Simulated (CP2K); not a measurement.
**PBE-D2/TZV2P-MOLOPT-PBE0-GTH (core potential, dipole form VELOCITY, ngrids 5) run of As2 (SMILES [As]#[As])**

What is the energy change on altering one bond length of As2 at PBE-D2/TZV2P-MOLOPT-PBE0-GTH (core potential, dipole form VELOCITY, ngrids 5)? 

Program for the calculation: CP2K 2026.2.

3 further runs of the same task are left out: 1 for a known fault of the program, 2 set aside as unsound or not needed.

### Step 1. The structure to begin with

As2 has 2 atoms, charge 0, and is taken as a singlet. SMILES: `[As]#[As]`. Geometry: a GFN2-xTB relaxation, a rough one for these elements and not checked as a minimum.

Bond lengths: As1–As2 2.094 Å.

### Step 2. The excited states at PBE-D2/TZV2P-MOLOPT-PBE0-GTH (core potential, dipole form VELOCITY, ngrids 5)

molecule.xyz reads:

```xyz
2

As     0.000000     0.000000     0.000000
As     0.000000     0.000000     2.093970
```

mol.inp reads:

```
&GLOBAL
  PROJECT mol
  RUN_TYPE ENERGY
  PRINT_LEVEL MEDIUM
&END GLOBAL

&FORCE_EVAL
  METHOD QUICKSTEP
  &DFT
    BASIS_SET_FILE_NAME BASIS_MOLOPT_UZH
    POTENTIAL_FILE_NAME POTENTIAL_UZH
    # Quickstep
    &QS
      METHOD GPW
      EPS_DEFAULT 1.0E-10
    &END QS
    # real-space grids
    &MGRID
      CUTOFF 280
      REL_CUTOFF 40
      NGRIDS 5
    &END MGRID
    &POISSON
      PERIODIC NONE
      POISSON_SOLVER WAVELET
    &END POISSON
    &SCF
      SCF_GUESS ATOMIC
      EPS_SCF 1.0E-07
      MAX_SCF 30
      &OT
        MINIMIZER DIIS
        PRECONDITIONER FULL_SINGLE_INVERSE
      &END OT
      &OUTER_SCF
        EPS_SCF 1.0E-07
        MAX_SCF 5
      &END OUTER_SCF
    &END SCF
    &XC
      &XC_FUNCTIONAL
        &GGA_X_PBE
        &END GGA_X_PBE
        &GGA_C_PBE
        &END GGA_C_PBE
      &END XC_FUNCTIONAL
      &VDW_POTENTIAL
        POTENTIAL_TYPE PAIR_POTENTIAL
        &PAIR_POTENTIAL
          TYPE DFTD2
          REFERENCE_FUNCTIONAL PBE
          R_CUTOFF 15
        &END PAIR_POTENTIAL
      &END VDW_POTENTIAL
    &END XC
    # extra output
    &PRINT
      &MOMENTS
        PERIODIC F
        REFERENCE COM
        MAX_MOMENT 1
      &END MOMENTS
      &MO_CUBES
        NLUMO 5
        NHOMO -1
        WRITE_CUBE F
      &END MO_CUBES
      &HIRSHFELD OFF
      &END HIRSHFELD
    &END PRINT
  &END DFT
  # atoms, cell and kinds
  &SUBSYS
    &CELL
      ABC 9.1 9.1 9.1
      PERIODIC NONE
    &END CELL
    &TOPOLOGY
      COORD_FILE_NAME molecule.xyz
      COORD_FILE_FORMAT XYZ
      &CENTER_COORDINATES
      &END CENTER_COORDINATES
    &END TOPOLOGY
    &KIND As
      BASIS_SET TZV2P-MOLOPT-PBE0-GTH-q5
      POTENTIAL GTH-PBE-q5
    &END KIND
  &END SUBSYS
  &PROPERTIES
    &TDDFPT
      NSTATES 5
      MAX_ITER 50
      CONVERGENCE [eV] 1.0E-04
      &DIPOLE_MOMENTS
        DIPOLE_FORM VELOCITY
      &END DIPOLE_MOMENTS
    &END TDDFPT
  &END PROPERTIES
&END FORCE_EVAL
```

Run with:

```bash
$ OMP_NUM_THREADS=1 cp2k.psmp mol.inp > mol.out
```

The log of the run, shortened:

```text
CP2K| version string:                                       CP2K version 2026.2
[...]
 GLOBAL| Method name                                                        CP2K
[...]
 GLOBAL| Run type                                                         ENERGY
[...]
 DFT| Spin restricted Kohn-Sham (RKS) calculation                            RKS
 DFT| Multiplicity                                                             1
[...]
 DFT| Charge                                                                   0
[...]
 FUNCTIONAL| GGA_X_PBE:
[...]
 FUNCTIONAL| GGA_C_PBE:
[...]
 QS| Method:                                                                 GPW
[...]
 QS| Density cutoff [a.u.]:                                                140.0
[...]
 QS| Relative density cutoff [a.u.]:                                        20.0
[...]
                             - Atoms:                                          2
[...]
                             - Spherical basis functions:                     58
[...]
 Number of electrons:                                                         10
[...]
     1 OT DIIS     0.80E-01    0.8     0.15612440       -12.1392175494 -1.21E+01
[...]
    27 OT DIIS     0.80E-01    0.6     0.00000007       -12.5587090345 -5.10E-13
  *** SCF run converged in    27 steps ***
[...]
  Overlap energy of the core charge distribution:               0.00000048420239
  Self energy of the core charge distribution:                -27.09432257439899
  Core Hamiltonian energy:                                      5.98357779417668
  Hartree energy:                                              11.58552518268906
  Exchange-correlation energy:                                 -3.03347312936913
  Dispersion energy:                                           -0.00001679180584
  Total energy:                                               -12.55870903450583
[...]
                     Mulliken Population Analysis
 #  Atom  Element  Kind  Atomic population                           Net charge
       1     As       1          4.999982                              0.000018
       2     As       1          5.000018                             -0.000018
 # Total charge                             10.000000                  0.000000
[...]
  Dipole moment [Debye]
    X= -0.1708806E-05 Y= -0.2329499E-05 Z= -0.2552386E-03  Total=      0.0002553
[...]
 HOMO - LUMO gap [eV] :    3.146415
[...]
 TDDFPT|                               1        58         5        53        58
[...]
 TDDFPT|      1       3.14641  -1.1139E-10 -3.1949E-10 -5.0448E-16   6.60063E-19
 TDDFPT|      2       3.49500  -1.0801E-10 -8.1164E-10  1.2129E-10   3.55626E-18
 TDDFPT|      3       3.49500  -5.5082E-10 -2.9447E-10 -1.6860E-10   2.17242E-18
 TDDFPT|      4       3.87547  -6.2895E-08 -5.6367E-09 -4.6469E-08   2.87737E-14
 TDDFPT|      5       3.87547   1.8993E-06  3.9281E-06  1.1689E-09   8.91121E-11
[...]
 ENERGY| Total FORCE_EVAL ( QS ) energy [hartree]            -12.558709034505828
[...]
```

Run time: 27 s. Hardware: 1 thread of Arm Neoverse V2, shared host; peak memory 0.54 GiB.

The roots found:

```csv
excited state,energy (eV),strength
1,3.146,0.0000
2,3.495,0.0000
3,3.495,0.0000
4,3.875,0.0000
5,3.875,0.0000
```

(Part 1 of 2 ends here.)
